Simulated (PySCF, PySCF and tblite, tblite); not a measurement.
# C₆H₅NS: a path driven as rotation about a bond, and NMR exchange

How fast is rotation about a bond in C₆H₅NS (`C#CC#CCC(N)=S`), and when do the exchanging lines merge?

Computed with tblite 0.8.0 (tight binding) and PySCF 2.14.0 (DFT, with response routines of our own); each step states its level. Atoms count from 0 throughout.

### Step 1. The starting structure

13 atoms, charge 0, multiplicity 1; geometry from: force field or distance geometry start.

Bonds of the start (Å): C0–C1 1.22, C0–H8 1.06, C1–C2 1.52, C2–C3 1.21, C3–C4 1.47, C4–C5 1.52, C4–H10 1.10, C4–H9 1.10, C5–N6 1.36, C5–S7 1.66, N6–H11 1.01, N6–H12 1.02.

### Step 2. GFN2-xTB relaxation, start minimum

Job settings and geometry (Å):

```
{"job": {"xc": "GFN2-xTB", "basis": "xTB", "kind": "relax"}, "charge": 0, "multiplicity": 1}
C      3.920600    -0.185100     1.434900
C      2.842700    -0.313200     0.888700
C      1.491600    -0.494500     0.211500
C      0.416500    -0.617000    -0.337900
C     -0.889300    -0.791200    -0.979100
C     -1.666300     0.513700    -1.006900
N     -2.210700     0.924000     0.175000
S     -1.868700     1.436000    -2.376300
H      4.862600    -0.064500     1.911400
H     -1.484900    -1.532900    -0.433400
H     -0.756200    -1.175200    -2.005500
H     -2.682300     1.816900     0.216900
H     -1.980200     0.483600     1.071200
```

Command:

```
$ OMP_NUM_THREADS=1 python ens_run.py task.json out
```

One launch serves the whole session.

The log of the run:

```text
step      E/eV     max force
  0    -582.24517    3.351
  1    -582.45136    3.283
  2    -582.56798    2.019
  3    -582.66161    1.193
  4    -582.72727    0.541
  5    -582.74940    1.223
  6    -582.76028    1.402
  7    -582.77803    0.423
  8    -582.78485    0.234
  9    -582.78956    0.200
 10    -582.79118    0.123
 11    -582.79269    0.107
 12    -582.79374    0.091
 13    -582.79459    0.084
 14    -582.79524    0.078
 15    -582.79581    0.072
 16    -582.79631    0.073
 17    -582.79680    0.053
 18    -582.79728    0.057
 19    -582.79768    0.056
 20    -582.79801    0.050
 21    -582.79843    0.060
 22    -582.79909    0.086
 23    -582.79996    0.108
 24    -582.80069    0.085
 25    -582.80105    0.043
 26    -582.80120    0.038
 27    -582.80138    0.046
 28    -582.80163    0.047
 29    -582.80187    0.047
 30    -582.80206    0.040
 31    -582.80224    0.048
 32    -582.80250    0.058
 33    -582.80285    0.060
 34    -582.80326    0.056
 35    -582.80367    0.059
 36    -582.80411    0.063
 37    -582.80467    0.061
 38    -582.80529    0.061
 39    -582.80573    0.061
 40    -582.80608    0.065
 41    -582.80654    0.078
 42    -582.80726    0.093
 43    -582.80832    0.108
 44    -582.80944    0.091
 45    -582.81029    0.064
 46    -582.81078    0.057
 47    -582.81118    0.062
 48    -582.81175    0.060
 49    -582.81254    0.070
 50    -582.81320    0.051
 51    -582.81370    0.080
 52    -582.81405    0.040
 53    -582.81424    0.037
 54    -582.81436    0.034
 55    -582.81467    0.059
 56    -582.81517    0.076
 57    -582.81550    0.071
 58    -582.81587    0.082
 59    -582.81636    0.085
 60    -582.81724    0.122
 61    -582.81858    0.175
 62    -582.81920    0.133
 63    -582.81900    0.165
 64    -582.82054    0.052
 65    -582.82082    0.049
 66    -582.82155    0.094
 67    -582.82213    0.144
 68    -582.82300    0.199
 69    -582.82389    0.128
 70    -582.82454    0.071
 71    -582.82480    0.046
 72    -582.82502    0.159
 73    -582.82533    0.087
 74    -582.82591    0.063
 75    -582.82634    0.097
 76    -582.82679    0.095
 77    -582.82711    0.050
 78    -582.82743    0.049
 79    -582.82781    0.066
 80    -582.82837    0.089
 81    -582.82901    0.110
 82    -582.82975    0.083
 83    -582.83057    0.110
 84    -582.83121    0.091
 85    -582.83166    0.095
 86    -582.83117    0.185
 87    -582.83268    0.099
 88    -582.83330    0.098
 89    -582.83317    0.373
 90    -582.83616    0.161
 91    -582.83714    0.072
 92    -582.83644    0.282
 93    -582.83833    0.050
 94    -582.83875    0.051
 95    -582.83965    0.138
 96    -582.84025    0.070
 97    -582.84115    0.060
 98    -582.84202    0.059
 99    -582.84261    0.109
100    -582.84326    0.064
101    -582.84384    0.077
102    -582.84464    0.098
103    -582.84508    0.110
104    -582.84551    0.067
105    -582.84584    0.061
106    -582.84605    0.043
107    -582.84616    0.048
108    -582.84625    0.029
109    -582.84634    0.029
110    -582.84639    0.026
111    -582.84643    0.026
112    -582.84646    0.030
113    -582.84652    0.039
114    -582.84661    0.053
115    -582.84671    0.048
116    -582.84683    0.040
117    -582.84694    0.030
118    -582.84705    0.037
119    -582.84718    0.033
120    -582.84725    0.032
121    -582.84730    0.023
122    -582.84733    0.021
123    -582.84739    0.026
124    -582.84746    0.031
125    -582.84757    0.044
126    -582.84768    0.041
127    -582.84778    0.042
128    -582.84786    0.021
129    -582.84794    0.042
130    -582.84803    0.036
131    -582.84813    0.020
132    -582.84818    0.031
133    -582.84826    0.022
134    -582.84828    0.029
135    -582.84830    0.031
136    -582.84832    0.016
137    -582.84834    0.014
138    -582.84835    0.013
139    -582.84836    0.017
140    -582.84837    0.008
141    -582.84839    0.008
142    -582.84840    0.009
143    -582.84840    0.007
144    -582.84841    0.012
145    -582.84842    0.010
146    -582.84843    0.015
147    -582.84844    0.013
148    -582.84844    0.005
149    -582.84844    0.004
150    -582.84845    0.005
151    -582.84845    0.007
152    -582.84845    0.005
153    -582.84845    0.002
```

It took 3.7 s on 1 thread of Intel Xeon at 2.50GHz, shared host.

Relaxing gained 0.603 eV and moved the atoms by 0.81 Å on average (rms).

### Step 3. Relaxed scan, rotation

Job settings and geometry (Å):

```
{"job": {"xc": "GFN2-xTB", "basis": "xTB", "coordinate": [["t", [4, 5, 6, 11], 0.25], ["t", [4, 5, 6, 12], 0.25], ["t", [7, 5, 6, 11], 0.25], ["t", [7, 5, 6, 12], 0.25]], "kind": "drive"}, "charge": 0, "multiplicity": 1}
C      3.503838    -0.259296     1.691661
C      2.512454    -0.379007     1.018535
C      1.386754    -0.500616     0.267174
C      0.396480    -0.629441    -0.412722
C     -0.811927    -0.729146    -1.192511
C     -1.843307     0.328718    -0.869958
N     -1.538512     1.217566     0.081515
S     -3.274265     0.367960    -1.665029
H      4.370834    -0.162603     2.272642
H     -1.273241    -1.710595    -1.038104
H     -0.572837    -0.655870    -2.258914
H     -2.208636     1.931538     0.314420
H     -0.652022     1.181276     0.561763
```

The log of the run:

```text
point  coordinate     E/eV
  0    -75.700     -582.80495
  1    -61.400     -582.68422
  2    -46.700     -582.50675
  3    -31.600     -582.32254
  4    -16.100     -582.15562
  5     -0.100     -582.07787
  6     16.000     -582.13177
  7     31.600     -582.28627
  8     46.700     -582.47759
  9     61.400     -582.65042
 10     75.800     -582.77058
 11     90.100     -582.81861
```

It took 6.3 s on 1 thread of Intel Xeon at 2.50GHz, shared host.

The highest point is number 5, 16.8 kcal/mol above the first.

### Step 4. Nudged elastic band, leg 1

The job, as its differences from that of step 3:

```diff
@@ -1,2 +1,2 @@
-{"job": {"xc": "GFN2-xTB", "basis": "xTB", "coordinate": [["t", [4, 5, 6, 11], 0.25], ["t", [4, 5, 6, 12], 0.25], ["t", [7, 5, 6, 11], 0.25], ["t", [7, 5, 6, 12], 0.25]], "kind": "drive"}, "charge": 0, "multiplicity": 1}
+{"job": {"xc": "GFN2-xTB", "basis": "xTB", "kind": "neb"}, "charge": 0, "multiplicity": 1}
 C      3.503838    -0.259296     1.691661
```

The log of the run:

```text
image   E - E0 / eV
  0       0.0000
  1       0.0342
  2       0.4371
  3       0.7689
  4       0.1324
  5       0.0069
  6       0.0000
```

Run time: 22 s. Hardware: 1 thread of Intel Xeon at 2.50GHz, shared host; peak memory 0.18 GiB.

The highest point is number 3, 17.7 kcal/mol above the first.

### Step 5. Saddle search, leg 1

Job settings and geometry (Å):

```
{"job": {"xc": "GFN2-xTB", "basis": "xTB", "kind": "saddle"}, "charge": 0, "multiplicity": 1}
C      3.645909    -0.311063     1.644593
C      2.611915    -0.423995     1.037556
C      1.442143    -0.547328     0.357405
C      0.408748    -0.684554    -0.249545
C     -0.837540    -0.798046    -0.971810
C     -1.650025     0.462279    -0.869787
N     -1.676129     1.032095     0.417488
S     -2.437085     1.070067    -2.158211
H      4.545792    -0.213851     2.173051
H     -1.425458    -1.610248    -0.525221
H     -0.657746    -1.041225    -2.022201
H     -2.626514     1.072878     0.776897
H     -1.344010     1.992991     0.389785
```

The log of the run:

```text
step      E/eV     max force
  0    -582.07956   0.0149
  1    -582.08230   0.0984
  2    -582.08081   0.0283
  3    -582.08197   0.0292
  4    -582.08301   0.0420
  5    -582.08406   0.0423
  6    -582.08506   0.0294
  7    -582.08635   0.0602
  8    -582.08561   0.0175
  9    -582.08635   0.0229
 10    -582.08706   0.0266
 11    -582.08776   0.0199
 12    -582.08867   0.0377
 13    -582.08953   0.0479
 14    -582.09035   0.0503
 15    -582.09112   0.0502
 16    -582.09183   0.0347
 17    -582.09262   0.0710
 18    -582.09220   0.0179
 19    -582.09267   0.0249
 20    -582.09309   0.0295
 21    -582.09348   0.0200
 22    -582.09391   0.0439
 23    -582.09368   0.0099
 24    -582.09392   0.0152
 25    -582.09413   0.0177
 26    -582.09431   0.0119
 27    -582.09448   0.0267
 28    -582.09458   0.0324
 29    -582.09462   0.0046
 30    -582.09462   0.0194
 31    -582.09463   0.0022
lowest wavenumbers (cm-1): -505.6 25.1 64.9 132.9 158.1 263.2
```

Run time: 23 s. Hardware: 1 thread of Intel Xeon at 2.50GHz, shared host; peak memory 0.18 GiB.

Point group C1; 1 imaginary mode, 506i cm⁻¹, carried by H11, H12. Steps downhill from it reached both ends.

### Step 6. Saddle search, other pyramid

Job settings and geometry (Å):

```
{"job": {"xc": "GFN2-xTB", "basis": "xTB", "kind": "saddle"}, "charge": 0, "multiplicity": 1}
C      3.732312    -0.270118     1.489251
C      2.662919    -0.408026     0.952895
C      1.455842    -0.552804     0.346438
C      0.390098    -0.727258    -0.192171
C     -0.892000    -0.849355    -0.852725
C     -1.540418     0.507150    -0.849197
N     -2.001443     0.910876     0.419686
S     -1.650382     1.409536    -2.198020
H      4.663323    -0.152623     1.956251
H     -1.517019    -1.551130    -0.292215
H     -0.751711    -1.202641    -1.876782
H     -1.237068     0.916898     1.090816
H     -2.685791     0.250579     0.781099
```

The log of the run:

```text
step      E/eV     max force
  0    -581.94708   0.6059
  1    -581.99325   0.1391
  2    -581.99733   0.1900
  3    -581.99974   0.1873
  4    -582.00244   0.1669
  5    -582.00460   0.1088
  6    -582.00708   0.1251
  7    -582.00856   0.2014
  8    -582.01050   0.1009
  9    -582.01147   0.2350
 10    -582.01147   0.0218
 11    -582.01232   0.0330
 12    -582.01308   0.0637
 13    -582.01265   0.0158
 14    -582.01311   0.0193
 15    -582.01356   0.0225
 16    -582.01399   0.0140
 17    -582.01454   0.0331
 18    -582.01422   0.0079
 19    -582.01453   0.0117
 20    -582.01483   0.0142
 21    -582.01512   0.0095
 22    -582.01548   0.0208
 23    -582.01582   0.0257
 24    -582.01614   0.0262
 25    -582.01643   0.0266
 26    -582.01669   0.0176
 27    -582.01698   0.0383
 28    -582.01683   0.0075
 29    -582.01700   0.0127
 30    -582.01715   0.0156
 31    -582.01729   0.0102
 32    -582.01745   0.0239
 33    -582.01758   0.0301
 34    -582.01769   0.0308
 35    -582.01778   0.0314
 36    -582.01786   0.0188
 37    -582.01789   0.0138
 38    -582.01791   0.0108
 39    -582.01792   0.0057
 40    -582.01792   0.0037
lowest wavenumbers (cm-1): -497.9 13.6 64.2 135.3 171.9 262.3
```

Wall time 23 s (1 thread of Intel Xeon at 2.50GHz, shared host); peak memory 0.19 GiB.

Point group C1; 1 imaginary mode, 498i cm⁻¹, carried by H12, H11. Steps downhill from it reached both ends.

(Continued in part 2 of 2.)
